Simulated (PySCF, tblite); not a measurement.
# C₃H₆S: metal-cation adducts, part 2 of 3

tblite 0.8.0 and PySCF 2.14.0. Atoms count from 0. The steps go on from the part before.

## 8. Optimising the geometry with GFN2-xTB

This step treats C₃H₆CaS (+2), `SC1CC1.[Ca+2]`.

What the job is given:

```
{"job": {"kind": "relax", "xc": "GFN2-xTB", "basis": "xTB"}, "charge": 2, "multiplicity": 1}
S      1.546700    -1.168600    -0.735100
C      0.273500    -0.430700     0.332300
C     -1.072800    -0.248100    -0.196000
C     -0.218200     0.957600     0.053100
H      2.544500    -0.425900    -0.277400
H      0.383300    -0.769000     1.371300
H     -1.931100    -0.425500     0.438300
H     -1.248000    -0.507700    -1.223700
H      0.210800     1.459800    -0.774100
H     -0.453200     1.576800     0.921000
Ca     2.678000    -3.357000    -2.341000
```

The log of the run:

```text
step      E/eV     max force
  0    -329.39635    2.419
  1    -329.50633    1.474
  2    -329.60999    1.282
  3    -329.72892    1.044
  4    -329.78110    0.874
  5    -329.85971    0.766
  6    -329.90357    0.792
  7    -329.93251    0.560
  8    -329.96398    0.504
  9    -329.99775    0.612
 10    -330.02646    0.564
 11    -330.05156    0.430
 12    -330.07895    0.547
 13    -330.10812    0.647
 14    -330.14106    0.686
 15    -330.17303    0.588
 16    -330.19612    0.506
 17    -330.21033    0.370
 18    -330.22145    0.302
 19    -330.23148    0.254
 20    -330.24196    0.365
 21    -330.25464    0.456
 22    -330.27114    0.452
 23    -330.29169    0.503
 24    -330.31414    0.414
 25    -330.33439    0.432
 26    -330.35280    0.515
 27    -330.38594    0.851
 28    -330.42741    1.069
 29    -330.47060    0.792
 30    -330.49526    0.330
 31    -330.51123    0.324
 32    -330.52882    0.373
 33    -330.54570    0.500
 34    -330.56439    0.471
 35    -330.58404    0.326
 36    -330.59122    0.230
 37    -330.59587    0.195
 38    -330.59935    0.163
 39    -330.60283    0.175
 40    -330.60576    0.156
 41    -330.60771    0.121
 42    -330.60950    0.137
 43    -330.61181    0.115
 44    -330.61417    0.116
 45    -330.61595    0.131
 46    -330.61732    0.108
 47    -330.61865    0.110
 48    -330.62014    0.127
 49    -330.62179    0.154
 50    -330.62371    0.171
 51    -330.62611    0.142
 52    -330.62875    0.196
 53    -330.63102    0.193
 54    -330.63298    0.136
 55    -330.63484    0.110
 56    -330.63659    0.122
 57    -330.63849    0.155
 58    -330.64059    0.168
 59    -330.64313    0.178
 60    -330.64637    0.184
 61    -330.64935    0.157
 62    -330.65071    0.083
 63    -330.65126    0.088
 64    -330.65179    0.086
 65    -330.65255    0.096
 66    -330.65350    0.099
 67    -330.65439    0.075
 68    -330.65554    0.119
 69    -330.65714    0.157
 70    -330.66059    0.262
 71    -330.66594    0.381
 72    -330.67432    0.392
 73    -330.68043    0.429
 74    -330.69578    0.485
 75    -330.72618    0.684
 76    -330.73566    0.801
 77    -330.77996    0.795
 78    -330.83998    0.532
 79    -330.84095    0.427
 80    -330.86297    0.241
 81    -330.86073    0.286
 82    -330.86824    0.290
 83    -330.87189    0.225
 84    -330.87584    0.160
 85    -330.88080    0.130
 86    -330.88572    0.241
 87    -330.89040    0.144
 88    -330.89286    0.085
 89    -330.89408    0.090
 90    -330.89488    0.075
 91    -330.89577    0.075
 92    -330.89681    0.069
 93    -330.89743    0.047
 94    -330.89773    0.036
 95    -330.89786    0.027
 96    -330.89795    0.029
 97    -330.89801    0.021
 98    -330.89806    0.015
 99    -330.89810    0.012
100    -330.89813    0.012
101    -330.89817    0.013
102    -330.89819    0.011
103    -330.89820    0.006
```

Hardware: 1 thread of Intel Xeon at 2.50GHz, shared host.

Relaxation path: (not every step is listed)

| step | energy from step 0 (eV) | largest force (eV/Å) |
| --- | --- | --- |
| 0 | 0.0000 | 2.4194 |
| 1 | -0.1100 | 1.4742 |
| 2 | -0.2136 | 1.2823 |
| 3 | -0.3326 | 1.0442 |
| 4 | -0.3847 | 0.8738 |
| 5 | -0.4634 | 0.7660 |
| 6 | -0.5072 | 0.7917 |
| 7 | -0.5362 | 0.5599 |
| 8 | -0.5676 | 0.5040 |
| 17 | -0.8140 | 0.3700 |
| 26 | -0.9565 | 0.5147 |
| 35 | -1.1877 | 0.3259 |
| 44 | -1.2178 | 0.1158 |
| 53 | -1.2347 | 0.1930 |
| 62 | -1.2544 | 0.0829 |
| 71 | -1.2696 | 0.3810 |
| 80 | -1.4666 | 0.2409 |
| 89 | -1.4977 | 0.0905 |
| 98 | -1.5017 | 0.0151 |
| 99 | -1.5018 | 0.0122 |
| 100 | -1.5018 | 0.0122 |
| 101 | -1.5018 | 0.0128 |
| 102 | -1.5018 | 0.0110 |
| 103 | -1.5018 | 0.0058 |

Distances of close pairs at the start and the end, largest changes first:

| bond | before (Å) | after (Å) | change (Å) |
| --- | --- | --- | --- |
| S0–Ca10 | 2.941 | 2.732 | -0.208 |
| C3–H8 | 1.059 | 1.107 | +0.048 |
| S0–H4 | 1.325 | 1.373 | +0.048 |
| C1–C2 | 1.458 | 1.496 | +0.038 |
| C2–H7 | 1.074 | 1.108 | +0.033 |
| S0–C1 | 1.818 | 1.800 | -0.018 |
| C2–C3 | 1.499 | 1.512 | +0.013 |
| C2–H6 | 1.082 | 1.088 | +0.006 |

The next job starts from the end point, and lists it.

## 9. Vibrational analysis with GFN2-xTB

What the job is given:

```
{"job": {"kind": "ir", "xc": "GFN2-xTB", "basis": "xTB"}, "charge": 2, "multiplicity": 1}
S      2.162236    -0.627349    -0.375638
C      0.633130    -0.138141     0.439213
C     -0.694447    -0.699725     0.039784
C     -0.345502     0.736686    -0.277378
H      2.175164    -1.928340     0.064216
H      0.824547     0.056107     1.498021
H     -1.425845    -0.867198     0.827443
H     -0.739602    -1.465391    -0.759393
H     -0.126571     1.053096    -1.314973
H     -0.848767     1.510764     0.297119
Ca     1.099222    -0.968923    -2.869500
```

The log of the run:

```text
mode    cm-1     km/mol
  1     127.2      3.37
  2     161.5     10.77
  3     203.3      8.32
  4     332.9      7.57
  5     358.5      0.88
  6     465.8     42.24
  7     611.6     12.42
  8     763.6     11.00
  9     772.5      4.87
 10     838.3     17.25
 11     919.4      3.51
 12     945.8      0.79
 13     986.1      1.44
 14    1001.9      2.24
 15    1048.5      1.24
 16    1056.0     31.10
 17    1088.5      6.97
 18    1122.3      6.02
 19    1288.1      5.45
 20    1371.9     42.64
 21    1429.6     16.24
 22    2082.9     23.99
 23    2740.5      6.09
 24    2772.2     22.92
 25    2938.2     79.49
 26    3021.1     25.74
 27    3034.5    115.16
ZPE 200.273  H(298)-E 219.513  G(298)-E 119.255 kJ/mol  S 336.27 J/(mol K)
```

The strongest bands and the atoms that carry them (share of the mass-weighted mode):

| cm⁻¹ | km/mol | atoms |
| --- | --- | --- |
| 466 | 42.2 | H4 87 % |
| 1056 | 31.1 | H9 31 %, H6 25 %, C3 16 %, H8 12 % |
| 1372 | 42.6 | H6 26 %, H9 23 %, H7 22 %, H8 20 % |
| 2083 | 24.0 | H4 97 % |
| 2772 | 22.9 | H8 67 %, H7 26 % |
| 2938 | 79.5 | H5 92 % |
| 3021 | 25.7 | H6 59 %, H9 34 % |
| 3034 | 115.2 | H9 58 %, H6 33 % |

## 10. Single point (C₃H₆CaS (+2)): M06-2X/def2-TZVP

Geometry: GFN2-xTB.

The job, as its differences from that of step 9:

```diff
@@ -1,2 +1,2 @@
-{"job": {"kind": "ir", "xc": "GFN2-xTB", "basis": "xTB"}, "charge": 2, "multiplicity": 1}
+{"job": {"kind": "sp", "xc": "M06-2X", "basis": "def2-TZVP", "grid": 3}, "charge": 2, "multiplicity": 1}
 S      2.162236    -0.627349    -0.375638
```

The log of the run:

```text
coarse grid: 44024 points
cycle   1  E = -1193.0159338335  dE =  1.417e+00  |g| = 3.045e-01  |ddm| = 2.843e+00
cycle   2  E = -1193.0482302286  dE = -3.230e-02  |g| = 1.771e-01  |ddm| = 9.970e-01
cycle   3  E = -1193.0557175667  dE = -7.487e-03  |g| = 5.407e-02  |ddm| = 2.209e-01
cycle   4  E = -1193.0564146078  dE = -6.970e-04  |g| = 1.986e-02  |ddm| = 6.830e-02
cycle   5  E = -1193.0565200464  dE = -1.054e-04  |g| = 4.489e-03  |ddm| = 2.177e-02
cycle   6  E = -1193.0565277398  dE = -7.693e-06  |g| = 1.368e-03  |ddm| = 7.652e-03
final grid: 140512 points
cycle   7  E = -1193.0572248478  dE = -1.606e-05  |g| = 2.024e-03  |ddm| = 3.175e-02
cycle   8  E = -1193.0572254515  dE = -6.037e-07  |g| = 1.098e-03  |ddm| = 3.734e-03
cycle   9  E = -1193.0572256729  dE = -2.214e-07  |g| = 2.344e-04  |ddm| = 1.252e-03
cycle  10  E = -1193.0572256884  dE = -1.553e-08  |g| = 8.404e-05  |ddm| = 3.231e-04
cycle  11  E = -1193.0572256908  dE = -2.362e-09  |g| = 3.317e-05  |ddm| = 1.462e-04
converged SCF energy = -1193.0572256908
```

It took 51 s on 1 thread of Intel Xeon at 2.50GHz, shared host; peak memory 0.67 GiB.

## 11. Geometry optimisation with GFN2-xTB

This step treats C3H6LiS+, `SC1CC1.[Li+]`.

What the job is given:

```
{"job": {"kind": "relax", "xc": "GFN2-xTB", "basis": "xTB"}, "charge": 1, "multiplicity": 1}
S      1.546700    -1.168600    -0.735100
C      0.273500    -0.430700     0.332300
C     -1.072800    -0.248100    -0.196000
C     -0.218200     0.957600     0.053100
H      2.544500    -0.425900    -0.277400
H      0.383300    -0.769000     1.371300
H     -1.931100    -0.425500     0.438300
H     -1.248000    -0.507700    -1.223700
H      0.210800     1.459800    -0.774100
H     -0.453200     1.576800     0.921000
Li     2.480800    -2.982800    -2.066900
```

The log of the run:

```text
step      E/eV     max force
  0    -342.00736    1.478
  1    -342.04702    0.434
  2    -342.05477    0.305
  3    -342.06421    0.287
  4    -342.06962    0.265
  5    -342.07555    0.235
  6    -342.08249    0.254
  7    -342.08906    0.279
  8    -342.09473    0.275
  9    -342.09924    0.166
 10    -342.10247    0.138
 11    -342.10454    0.118
 12    -342.10636    0.136
 13    -342.10858    0.138
 14    -342.11125    0.162
 15    -342.11443    0.181
 16    -342.11825    0.229
 17    -342.12276    0.264
 18    -342.12737    0.222
 19    -342.13106    0.221
 20    -342.13377    0.167
 21    -342.13680    0.162
 22    -342.14086    0.180
 23    -342.14556    0.239
 24    -342.14994    0.242
 25    -342.15392    0.180
 26    -342.15787    0.203
 27    -342.16205    0.194
 28    -342.16623    0.232
 29    -342.16983    0.217
 30    -342.17303    0.176
 31    -342.17624    0.158
 32    -342.17891    0.157
 33    -342.18075    0.176
 34    -342.18224    0.114
 35    -342.18337    0.082
 36    -342.18412    0.076
 37    -342.18515    0.098
 38    -342.18609    0.113
 39    -342.18717    0.101
 40    -342.18806    0.064
 41    -342.18860    0.051
 42    -342.18889    0.051
 43    -342.18915    0.053
 44    -342.18943    0.048
 45    -342.18970    0.038
 46    -342.18994    0.040
 47    -342.19017    0.036
 48    -342.19036    0.034
 49    -342.19047    0.023
 50    -342.19055    0.024
 51    -342.19066    0.028
 52    -342.19082    0.033
 53    -342.19105    0.042
 54    -342.19125    0.037
 55    -342.19138    0.025
 56    -342.19145    0.027
 57    -342.19153    0.026
 58    -342.19164    0.034
 59    -342.19178    0.038
 60    -342.19194    0.039
 61    -342.19208    0.038
 62    -342.19217    0.022
 63    -342.19222    0.018
 64    -342.19226    0.018
 65    -342.19230    0.023
 66    -342.19233    0.021
 67    -342.19237    0.016
 68    -342.19241    0.021
 69    -342.19248    0.033
 70    -342.19263    0.046
 71    -342.19290    0.066
 72    -342.19325    0.065
 73    -342.19357    0.051
 74    -342.19385    0.062
 75    -342.19423    0.080
 76    -342.19510    0.126
 77    -342.19700    0.243
 78    -342.19988    0.325
 79    -342.20534    0.304
 80    -342.21062    0.228
 81    -342.19852    0.325
 82    -342.21210    0.226
 83    -342.21178    0.391
 84    -342.21556    0.074
 85    -342.21667    0.076
 86    -342.21951    0.079
 87    -342.22292    0.288
 88    -342.22493    0.079
 89    -342.22658    0.103
 90    -342.22747    0.267
 91    -342.22883    0.109
 92    -342.23092    0.078
 93    -342.23336    0.401
 94    -342.23734    0.156
 95    -342.24443    0.224
 96    -342.24548    0.607
 97    -342.25254    0.405
 98    -342.25934    0.221
 99    -342.27420    0.387
100    -342.27950    0.675
101    -342.29490    0.349
102    -342.30962    0.236
103    -342.31871    0.436
104    -342.32518    0.145
105    -342.33014    0.152
106    -342.33468    0.155
107    -342.33757    0.156
108    -342.34170    0.170
109    -342.34363    0.131
110    -342.34473    0.165
111    -342.34650    0.054
112    -342.34749    0.051
113    -342.34843    0.059
114    -342.34897    0.041
115    -342.34922    0.045
116    -342.34933    0.023
117    -342.34939    0.017
118    -342.34945    0.016
119    -342.34951    0.029
120    -342.34960    0.024
121    -342.34967    0.017
122    -342.34968    0.006
```

Step by step: (not every step is listed)

| step | energy from step 0 (eV) | largest force (eV/Å) |
| --- | --- | --- |
| 0 | 0.0000 | 1.4781 |
| 1 | -0.0397 | 0.4343 |
| 2 | -0.0474 | 0.3054 |
| 3 | -0.0568 | 0.2871 |
| 4 | -0.0623 | 0.2655 |
| 5 | -0.0682 | 0.2353 |
| 6 | -0.0751 | 0.2537 |
| 7 | -0.0817 | 0.2792 |
| 8 | -0.0874 | 0.2750 |
| 18 | -0.1200 | 0.2221 |
| 28 | -0.1589 | 0.2318 |
| 38 | -0.1787 | 0.1131 |
| 48 | -0.1830 | 0.0345 |
| 58 | -0.1843 | 0.0341 |
| 68 | -0.1850 | 0.0214 |
| 78 | -0.1925 | 0.3245 |
| 88 | -0.2176 | 0.0787 |
| 98 | -0.2520 | 0.2211 |
| 108 | -0.3343 | 0.1695 |
| 117 | -0.3420 | 0.0171 |
| 118 | -0.3421 | 0.0157 |
| 119 | -0.3422 | 0.0291 |
| 120 | -0.3422 | 0.0242 |
| 121 | -0.3423 | 0.0171 |
| 122 | -0.3423 | 0.0062 |

Distances of close pairs at the start and the end, largest changes first:

| bond | before (Å) | after (Å) | change (Å) |
| --- | --- | --- | --- |
| C1–C2 | 1.458 | 1.495 | +0.038 |
| C3–H8 | 1.059 | 1.092 | +0.033 |
| S0–Li10 | 2.437 | 2.404 | -0.033 |
| C2–H7 | 1.074 | 1.091 | +0.017 |
| C1–H5 | 1.098 | 1.083 | -0.015 |
| S0–C1 | 1.818 | 1.803 | -0.015 |
| C3–H9 | 1.092 | 1.080 | -0.012 |
| S0–H4 | 1.325 | 1.334 | +0.009 |

The final coordinates are the input of the step that follows.

## 12. Infrared spectrum with GFN2-xTB

What the job is given:

```
{"job": {"kind": "ir", "xc": "GFN2-xTB", "basis": "xTB"}, "charge": 1, "multiplicity": 1}
S      2.073020    -0.802424    -0.359375
C      0.594530    -0.181041     0.465209
C     -0.755562    -0.596025    -0.025552
C     -0.257834     0.794023    -0.281693
H      2.079457    -2.010662     0.207116
H      0.764444    -0.033173     1.524788
H     -1.535963    -0.732825     0.708875
H     -0.806385    -1.299478    -0.858085
H      0.043674     1.068735    -1.294255
H     -0.696376     1.610130     0.272919
Li     1.013345    -0.781483    -2.516983
```

The log of the run:

```text
mode    cm-1     km/mol
  1      84.7     55.94
  2      98.1     53.33
  3     281.1     97.83
  4     289.7      7.92
  5     336.5     30.14
  6     347.1     19.48
  7     643.5      0.75
  8     778.9      1.38
  9     794.5      1.68
 10     858.2     11.95
 11     963.1      5.15
 12     985.9      0.87
 13    1021.2      1.59
 14    1048.7      0.52
 15    1064.4      1.12
 16    1072.8      6.61
 17    1118.3      1.52
 18    1180.2     10.57
 19    1309.0      4.12
 20    1403.0     14.39
 21    1454.1      8.72
 22    2385.4     63.87
 23    2916.7     32.08
 24    2935.2     63.76
 25    3040.1      0.63
 26    3091.0      0.15
 27    3101.7      0.85
ZPE 206.973  H(298)-E 226.745  G(298)-E 128.863 kJ/mol  S 328.30 J/(mol K)
```

Hardware: 1 thread of Intel Xeon at 2.50GHz, shared host.

Which atoms move in the most intense modes:

| cm⁻¹ | km/mol | atoms |
| --- | --- | --- |
| 85 | 55.9 | Li10 62 %, C2 16 % |
| 98 | 53.3 | Li10 55 %, C3 17 % |
| 281 | 97.8 | Li10 64 % |
| 336 | 30.1 | S0 34 %, C2 21 %, C1 13 %, Li10 11 % |
| 347 | 19.5 | H4 65 % |
| 2385 | 63.9 | H4 97 % |
| 2917 | 32.1 | H8 65 %, H7 28 % |
| 2935 | 63.8 | H7 65 %, H8 28 % |

## 13. Single point (C3H6LiS+): M06-2X/def2-TZVP

Geometry: GFN2-xTB.

The job, as its differences from that of step 12:

```diff
@@ -1,2 +1,2 @@
-{"job": {"kind": "ir", "xc": "GFN2-xTB", "basis": "xTB"}, "charge": 1, "multiplicity": 1}
+{"job": {"kind": "sp", "xc": "M06-2X", "basis": "def2-TZVP", "grid": 3}, "charge": 1, "multiplicity": 1}
 S      2.073020    -0.802424    -0.359375
```

The log of the run:

```text
coarse grid: 41776 points
cycle   1  E = -523.3708734945  dE =  9.773e-01  |g| = 2.438e-01  |ddm| = 2.337e+00
cycle   2  E = -523.3868752414  dE = -1.600e-02  |g| = 1.397e-01  |ddm| = 5.861e-01
cycle   3  E = -523.3910397002  dE = -4.164e-03  |g| = 5.261e-02  |ddm| = 1.448e-01
cycle   4  E = -523.3916934453  dE = -6.537e-04  |g| = 1.327e-02  |ddm| = 5.125e-02
cycle   5  E = -523.3917390029  dE = -4.556e-05  |g| = 2.901e-03  |ddm| = 1.563e-02
cycle   6  E = -523.3917410918  dE = -2.089e-06  |g| = 1.147e-03  |ddm| = 3.365e-03
final grid: 133808 points
cycle   7  E = -523.3920054913  dE = -8.451e-06  |g| = 1.706e-03  |ddm| = 2.362e-02
cycle   8  E = -523.3920057027  dE = -2.114e-07  |g| = 1.203e-03  |ddm| = 2.772e-03
cycle   9  E = -523.3920059770  dE = -2.744e-07  |g| = 2.517e-04  |ddm| = 1.186e-03
cycle  10  E = -523.3920059925  dE = -1.550e-08  |g| = 7.598e-05  |ddm| = 2.395e-04
cycle  11  E = -523.3920059940  dE = -1.509e-09  |g| = 1.531e-05  |ddm| = 1.045e-04
converged SCF energy = -523.3920059940
```

It took 38 s on 1 thread of Intel Xeon at 2.50GHz, shared host; peak memory 0.61 GiB.

(Part 2 of 3 ends here.)
